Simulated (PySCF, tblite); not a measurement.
**C5H11F3Ge: geometry, infrared bands and NMR shifts**

Wanted: the infrared bands and NMR shifts of C5H11F3Ge (`C[CH](C)[GeH2][CH2]C(F)(F)F`), by calculation.

Computed with tblite 0.8.0 and PySCF 2.14.0, with density-fitted response routines of our own, on a single molecule in the gas phase. Atoms are numbered from 0 throughout.

### Step 1. The molecule as given

20 atoms, charge 0, multiplicity 1; geometry from: force field or distance geometry start.

Bonds of the start (Å): C0–C1 1.51, C1–C2 1.53, C1–Ge3 1.95, Ge3–C4 1.94, C4–C5 1.53, C5–F6 1.39, C5–F7 1.41, C5–F8 1.35, C0–H9 1.11, C0–H10 1.11, C0–H11 1.11, C1–H12 1.10, C2–H13 1.13, C2–H14 1.14, C2–H15 1.09, Ge3–H16 1.54, Ge3–H17 1.58, C4–H18 1.11, C4–H19 1.12.

### Step 2. Optimising the geometry with GFN2-xTB

Job settings and geometry (Å):

```
{"job": {"kind": "relax", "xc": "GFN2-xTB", "basis": "xTB"}, "charge": 0, "multiplicity": 1}
C     -2.280300     0.124200    -1.124100
C     -1.160700     0.450600    -0.162300
C     -1.695500     0.149300     1.236200
Ge     0.377000    -0.647900    -0.629300
C      1.822300    -0.558300     0.656400
C      2.890500     0.384800     0.111600
F      3.406700    -0.049100    -1.104400
F      3.971000     0.300700     1.014900
F      2.410100     1.644500    -0.007200
H     -2.430000    -0.968600    -1.191700
H     -3.203300     0.580300    -0.698600
H     -2.098300     0.586000    -2.122200
H     -0.943800     1.528000    -0.241700
H     -2.472200    -0.661700     1.113900
H     -2.248000     1.104300     1.536500
H     -0.944700    -0.059500     1.994600
H      0.918100    -0.081500    -1.960400
H     -0.058400    -2.152900    -0.848200
H      1.418800    -0.115000     1.591800
H      2.315600    -1.547500     0.831000
```

On the command line:

```sh
$ OMP_NUM_THREADS=1 python probes_run.py task.json out
```

The driver reads the jobs from task.json and runs them one after another.

Standard output:

```text
step      E/eV     max force
  0    -882.21594    2.019
  1    -882.54402    1.184
  2    -882.70400    0.783
  3    -882.74225    0.578
  4    -882.78946    0.309
  5    -882.80618    0.387
  6    -882.83528    0.483
  7    -882.85030    0.316
  8    -882.86021    0.190
  9    -882.86592    0.201
 10    -882.87255    0.246
 11    -882.87928    0.225
 12    -882.88493    0.168
 13    -882.88908    0.171
 14    -882.89295    0.181
 15    -882.89749    0.226
 16    -882.90243    0.197
 17    -882.90637    0.148
 18    -882.90906    0.129
 19    -882.91145    0.162
 20    -882.91436    0.196
 21    -882.91807    0.184
 22    -882.92244    0.167
 23    -882.92696    0.147
 24    -882.93132    0.165
 25    -882.93541    0.147
 26    -882.93914    0.154
 27    -882.94253    0.115
 28    -882.94593    0.165
 29    -882.94996    0.188
 30    -882.95507    0.221
 31    -882.96067    0.214
 32    -882.96522    0.153
 33    -882.96819    0.131
 34    -882.96998    0.146
 35    -882.97244    0.178
 36    -882.97452    0.108
 37    -882.97704    0.069
 38    -882.97761    0.072
 39    -882.97852    0.057
 40    -882.97895    0.040
 41    -882.97925    0.033
 42    -882.97944    0.031
 43    -882.97966    0.037
 44    -882.97994    0.047
 45    -882.98026    0.049
 46    -882.98052    0.032
 47    -882.98074    0.036
 48    -882.98100    0.036
 49    -882.98134    0.053
 50    -882.98171    0.046
 51    -882.98200    0.035
 52    -882.98226    0.031
 53    -882.98255    0.046
 54    -882.98289    0.056
 55    -882.98323    0.044
 56    -882.98358    0.049
 57    -882.98405    0.058
 58    -882.98478    0.075
 59    -882.98572    0.089
 60    -882.98659    0.065
 61    -882.98722    0.051
 62    -882.98774    0.057
 63    -882.98838    0.070
 64    -882.98913    0.068
 65    -882.98986    0.068
 66    -882.99061    0.069
 67    -882.99152    0.086
 68    -882.99264    0.104
 69    -882.99377    0.084
 70    -882.99469    0.064
 71    -882.99547    0.065
 72    -882.99626    0.080
 73    -882.99701    0.077
 74    -882.99751    0.065
 75    -882.99790    0.061
 76    -882.99824    0.048
 77    -882.99875    0.043
 78    -882.99899    0.032
 79    -882.99922    0.030
 80    -882.99938    0.029
 81    -882.99960    0.031
 82    -882.99980    0.028
 83    -882.99996    0.025
 84    -883.00009    0.026
 85    -883.00024    0.030
 86    -883.00043    0.029
 87    -883.00061    0.026
 88    -883.00077    0.026
 89    -883.00092    0.029
 90    -883.00111    0.030
 91    -883.00135    0.034
 92    -883.00158    0.037
 93    -883.00177    0.033
 94    -883.00195    0.028
 95    -883.00215    0.031
 96    -883.00236    0.029
 97    -883.00255    0.032
 98    -883.00270    0.028
 99    -883.00280    0.024
100    -883.00289    0.019
101    -883.00296    0.018
102    -883.00302    0.018
103    -883.00307    0.019
104    -883.00314    0.021
105    -883.00324    0.022
106    -883.00335    0.021
107    -883.00346    0.021
108    -883.00354    0.020
109    -883.00361    0.022
110    -883.00369    0.020
111    -883.00378    0.020
112    -883.00386    0.019
113    -883.00391    0.017
114    -883.00397    0.015
115    -883.00402    0.017
116    -883.00408    0.021
117    -883.00414    0.019
118    -883.00419    0.014
119    -883.00424    0.014
120    -883.00428    0.013
121    -883.00432    0.015
122    -883.00435    0.012
123    -883.00438    0.011
124    -883.00441    0.014
125    -883.00444    0.021
126    -883.00449    0.023
127    -883.00457    0.021
128    -883.00467    0.024
129    -883.00478    0.022
130    -883.00488    0.035
131    -883.00497    0.036
132    -883.00504    0.026
133    -883.00514    0.023
134    -883.00528    0.039
135    -883.00540    0.042
136    -883.00558    0.045
137    -883.00578    0.044
138    -883.00597    0.036
139    -883.00610    0.042
140    -883.00601    0.069
141    -883.00625    0.030
142    -883.00632    0.022
143    -883.00648    0.032
144    -883.00665    0.046
145    -883.00684    0.058
146    -883.00715    0.063
147    -883.00760    0.041
148    -882.99835    0.552
149    -883.00804    0.044
150    -883.00828    0.038
151    -883.00878    0.042
152    -883.00907    0.102
153    -883.00931    0.069
154    -883.00973    0.037
155    -883.00992    0.023
156    -883.01001    0.024
157    -883.01008    0.022
158    -883.01014    0.026
159    -883.01024    0.017
160    -883.01036    0.017
161    -883.01044    0.022
162    -883.01057    0.030
163    -883.01074    0.036
164    -883.01097    0.040
165    -883.01133    0.045
166    -883.01174    0.044
167    -883.01211    0.043
168    -883.01244    0.046
169    -883.01279    0.041
170    -883.01227    0.186
171    -883.01329    0.043
172    -883.01348    0.052
173    -883.01384    0.032
174    -883.01416    0.044
175    -883.01443    0.026
176    -883.01455    0.027
177    -883.01464    0.025
178    -883.01470    0.024
179    -883.01477    0.015
180    -883.01481    0.012
181    -883.01484    0.011
182    -883.01485    0.011
183    -883.01487    0.011
184    -883.01489    0.010
```

The steps of the relaxation: (not every step is listed)

```tsv
step	energy from step 0 (eV)	largest force (eV/Å)
0	0.0000	2.0186
1	-0.3281	1.1841
2	-0.4881	0.7828
3	-0.5263	0.5781
4	-0.5735	0.3093
5	-0.5902	0.3868
6	-0.6193	0.4826
7	-0.6344	0.3162
8	-0.6443	0.1897
25	-0.7195	0.1474
42	-0.7635	0.0314
59	-0.7698	0.0888
76	-0.7823	0.0476
93	-0.7858	0.0329
110	-0.7877	0.0199
127	-0.7886	0.0206
144	-0.7907	0.0461
161	-0.7945	0.0218
178	-0.7988	0.0235
179	-0.7988	0.0152
180	-0.7989	0.0122
181	-0.7989	0.0107
182	-0.7989	0.0114
183	-0.7989	0.0108
184	-0.7989	0.0097
```

Distances of close pairs at the start and the end, largest changes first:

```tsv
bond	before (Å)	after (Å)	change (Å)
Ge3–H17	1.582	1.510	-0.072
C5–F7	1.411	1.343	-0.068
Ge3–C4	1.936	1.998	+0.062
C2–H14	1.143	1.089	-0.055
C1–Ge3	1.947	2.000	+0.054
C5–F6	1.390	1.349	-0.041
Ge3–H16	1.544	1.504	-0.040
C2–H13	1.130	1.089	-0.040
```

The end geometry stands in the next job.

### Step 3. Vibrational analysis with GFN2-xTB

Job settings and geometry (Å):

```
{"job": {"kind": "ir", "xc": "GFN2-xTB", "basis": "xTB"}, "charge": 0, "multiplicity": 1}
C     -2.169956     0.306139    -1.256477
C     -1.037448     0.422565    -0.242726
C     -1.564370     0.321532     1.183407
Ge     0.328550    -0.995434    -0.596149
C      1.974393    -0.849792     0.527458
C      2.477654     0.541194     0.356267
F      2.500870     0.904765    -0.942665
F      3.718925     0.750346     0.824978
F      1.688541     1.439329     0.970925
H     -2.669140    -0.657068    -1.162455
H     -2.906760     1.091407    -1.095833
H     -1.786574     0.394706    -2.271977
H     -0.560214     1.397627    -0.369743
H     -2.014624    -0.655524     1.355277
H     -2.322196     1.082307     1.363809
H     -0.761638     0.467723     1.904382
H      0.788067    -1.014569    -2.028107
H     -0.222473    -2.368646    -0.297150
H      1.791317    -1.025274     1.585146
H      2.741928    -1.542655     0.188596
```

Standard output:

```text
mode    cm-1     km/mol
  1      23.5      0.43
  2      47.3      0.20
  3      77.8      0.84
  4      98.0      0.18
  5     137.1      5.72
  6     214.6      0.19
  7     219.3      0.01
  8     236.4      1.46
  9     263.1      0.69
 10     295.0     13.15
 11     338.3      3.94
 12     367.0      6.36
 13     438.5     47.40
 14     464.3      3.99
 15     473.9      3.31
 16     531.0     25.97
 17     569.4      5.57
 18     610.1     49.60
 19     641.8     17.06
 20     678.3    172.29
 21     773.6    109.56
 22     830.1     56.74
 23     841.7    123.68
 24     926.3      8.76
 25     941.4      5.90
 26     957.7    222.82
 27     987.2      0.78
 28    1024.1    330.23
 29    1040.8     13.46
 30    1136.1      1.62
 31    1155.1     96.96
 32    1166.3     13.80
 33    1172.9     50.97
 34    1222.0    263.82
 35    1248.9     22.40
 36    1297.8      0.59
 37    1407.2      3.93
 38    1418.7      1.16
 39    1427.7     12.80
 40    1485.4      0.28
 41    1495.0      3.35
 42    1496.3      3.28
 43    1503.8      6.40
 44    1938.7    277.00
 45    2012.2    475.68
 46    2938.1     27.58
 47    3005.1     14.63
 48    3007.4      6.32
 49    3009.2     25.96
 50    3011.7     50.59
 51    3013.5     42.05
 52    3014.9      6.48
 53    3019.8     44.30
 54    3021.6     36.45
```

The strongest bands and the atoms that carry them (share of the mass-weighted mode):

```tsv
cm⁻¹	km/mol	atoms
678	172.3	H17 58 %, C4 17 %
774	109.6	C4 27 %, H16 22 %, H18 21 %, H19 20 %
842	123.7	H17 31 %, H16 30 %, C4 12 %, F6 11 %
958	222.8	C5 33 %, H18 20 %, H19 18 %, F8 15 %
1024	330.2	C5 57 %, F7 19 %
1222	263.8	C5 52 %, C4 27 %
1939	277.0	H17 71 %, H16 28 %
2012	475.7	H16 71 %, H17 28 %
```

### Step 4. NMR shieldings: PBE0/pcSseg-1

Settings changed since step 3:

```diff
@@ -1,2 +1,2 @@
-{"job": {"kind": "ir", "xc": "GFN2-xTB", "basis": "xTB"}, "charge": 0, "multiplicity": 1}
+{"job": {"kind": "nmr", "xc": "PBE0", "basis": "pcSseg-1"}, "charge": 0, "multiplicity": 1}
 C     -2.169956     0.306139    -1.256477
```

With the program's defaults for keys left out, this is: GIAO PBE0/pcSseg-1 NMR shielding, non-relativistic, gas phase.

Standard output:

```text
coarse grid: 76408 points
cycle   1  E = -2572.4672115791  dE =  3.354e-01  |g| = 1.235e+00  |ddm| = 3.886e+00
cycle   2  E = -2572.3267031082  dE =  1.405e-01  |g| = 1.546e+00  |ddm| = 1.369e+00
cycle   3  E = -2572.6527495756  dE = -3.260e-01  |g| = 1.420e-01  |ddm| = 8.539e-01
cycle   4  E = -2572.6554072136  dE = -2.658e-03  |g| = 6.255e-02  |ddm| = 1.094e-01
cycle   5  E = -2572.6560047338  dE = -5.975e-04  |g| = 6.570e-03  |ddm| = 4.242e-02
cycle   6  E = -2572.6560147365  dE = -1.000e-05  |g| = 1.589e-03  |ddm| = 8.896e-03
cycle   7  E = -2572.6560153602  dE = -6.238e-07  |g| = 4.635e-04  |ddm| = 1.824e-03
final grid: 162984 points
cycle   8  E = -2572.6560982688  dE = -1.197e-07  |g| = 5.909e-04  |ddm| = 2.794e-03
cycle   9  E = -2572.6560982346  dE =  3.417e-08  |g| = 7.101e-04  |ddm| = 9.680e-04
cycle  10  E = -2572.6560983498  dE = -1.151e-07  |g| = 5.479e-05  |ddm| = 5.340e-04
cycle  11  E = -2572.6560983503  dE = -5.357e-10  |g| = 8.849e-06  |ddm| = 4.190e-05
converged SCF energy = -2572.6560983503

GIAO shielding tensors (ppm)
atom      isotropic    diamagn.    paramagn.     s11        s22        s33       span
  0 C      164.967     246.887     -81.920    149.112    158.122    187.667     38.555
  1 C      164.603     248.585     -83.982    156.541    164.811    172.457     15.915
  2 C      165.225     248.408     -83.183    153.085    156.085    186.504     33.419
  3 Ge    1459.223    2757.333   -1298.110   1362.046   1421.282   1594.341    232.295
  4 C      164.803     255.869     -91.066    145.722    157.522    191.166     45.444
  5 C       49.671     241.610    -191.939     39.185     49.275     60.553     21.368
  6 F      239.925     478.048    -238.123    149.747    242.757    327.271    177.524
  7 F      241.644     467.973    -226.329    150.878    235.217    338.835    187.957
  8 F      246.671     479.431    -232.760    157.533    245.091    337.390    179.857
  9 H       30.746      30.227       0.519     26.407     29.075     36.756     10.349
 10 H       30.383      29.193       1.190     25.818     27.269     38.061     12.243
 11 H       30.248      30.050       0.198     24.693     28.740     37.310     12.618
 12 H       29.891      33.852      -3.961     25.518     29.455     34.700      9.183
 13 H       30.755      31.445      -0.689     26.625     29.023     36.618      9.993
 14 H       30.424      30.317       0.106     26.095     27.126     38.050     11.956
 15 H       30.078      32.006      -1.928     24.113     30.363     35.759     11.646
 16 H       27.592      31.142      -3.550     20.745     23.205     38.825     18.080
 17 H       28.058      31.183      -3.126     21.601     23.248     39.323     17.722
 18 H       29.860      31.495      -1.635     25.891     28.091     35.599      9.708
 19 H       29.926      29.499       0.428     24.950     28.131     36.698     11.748
```

It took 96 s on 1 thread of Arm Neoverse N1, shared host; peak memory 1.1 GiB.

Shifts follow as δ = σ(reference) − σ, with reference shieldings (ppm) from runs at the same level and on the same kind of geometry: 1H TMS 31.72, 13C TMS 186.9, 19F CFCl3 170.9, 73Ge GeMe4 1331. The references are single molecules in the gas phase, so shifts against H2O, NH3, PH3, H3PO4 or CFCl3 are not on the usual liquid scales and can be off by tens of ppm. Atoms listed in one row are averaged.

```tsv
atoms	environment	σ (ppm)	δ (ppm)
C5	CF3 carbon	49.7	137.3
C1	sp3 CH bonded to Ge	164.6	22.3
C4	sp3 CH2 bonded to Ge	164.8	22.1
C0, C2	methyl carbon	165.1	21.8
H16, H17	hydrogen on a germanium bonded to 2 C	27.82	3.89
H12	hydrogen on an sp3 CH bonded to Ge	29.89	1.83
H18, H19	hydrogen on an sp3 CH2 bonded to Ge	29.89	1.82
H9, H10, H11, H13, H14, H15	hydrogen on a methyl carbon	30.44	1.28
Ge3	germanium bonded to 2 C, 2 H	1459	-128
F6, F7, F8	fluorine of a CF3 group	242.7	-71.8
```

The run also stored atomic charges by several schemes (e):

```tsv
atoms	Mulliken	IAO	Hirshfeld	ESP fit
C0, C2	-0.21	-0.41	-0.12	-0.49
C1	-0.59	-0.30	-0.09	0.32
Ge3	0.41	0.61	0.33	0.28
C4	-0.53	-0.55	-0.18	-0.51
C5	0.78	0.80	0.25	0.66
F6, F7, F8	-0.28	-0.29	-0.09	-0.22
```

Mayer bond orders: C0–C1 1.02, C1–C2 1.01, C1–Ge3 0.93, Ge3–C4 0.88, C4–C5 1.04, C5–F6 0.96, C5–F7 1.01, C5–F8 0.97.

### Step 5. Outcome

```
                                                                 quantity                        value
                                strongest single infrared mode (GFN2-xTB)        2012 cm⁻¹, 476 km/mol
                                             zero-point energy (GFN2-xTB)                92.5 kcal/mol
  13C shifts against TMS (PBE0/pcSseg-1, means over atoms taken as alike)  137.3, 22.3, 22.1, 21.8 ppm
   1H shifts against TMS (PBE0/pcSseg-1, means over atoms taken as alike)   3.89, 1.83, 1.82, 1.28 ppm
                                73Ge shifts against GeMe4 (PBE0/pcSseg-1)                     -128 ppm
19F shifts against CFCl3 (PBE0/pcSseg-1, means over atoms taken as alike)                    -71.8 ppm
```

**Reading.** The optimisation took 184 steps and gained 0.799 eV; among the close pairs (by a distance rule), Ge3–H17 changed most, from 1.582 to 1.510 Å. No mode is imaginary among the 54: a minimum at this level. The strongest single mode, at 2012 cm⁻¹, moves mainly H16. Unscaled tight-binding wavenumbers are off by several per cent, some by more. Its intensities can rank the bands wrongly. At PBE0/pcSseg-1: The widest tensor belongs to Ge3: span 232 ppm, with a paramagnetic part of -1298 ppm. Spin-orbit coupling is left out, which matters for shieldings and couplings at and beside the heavy atoms.
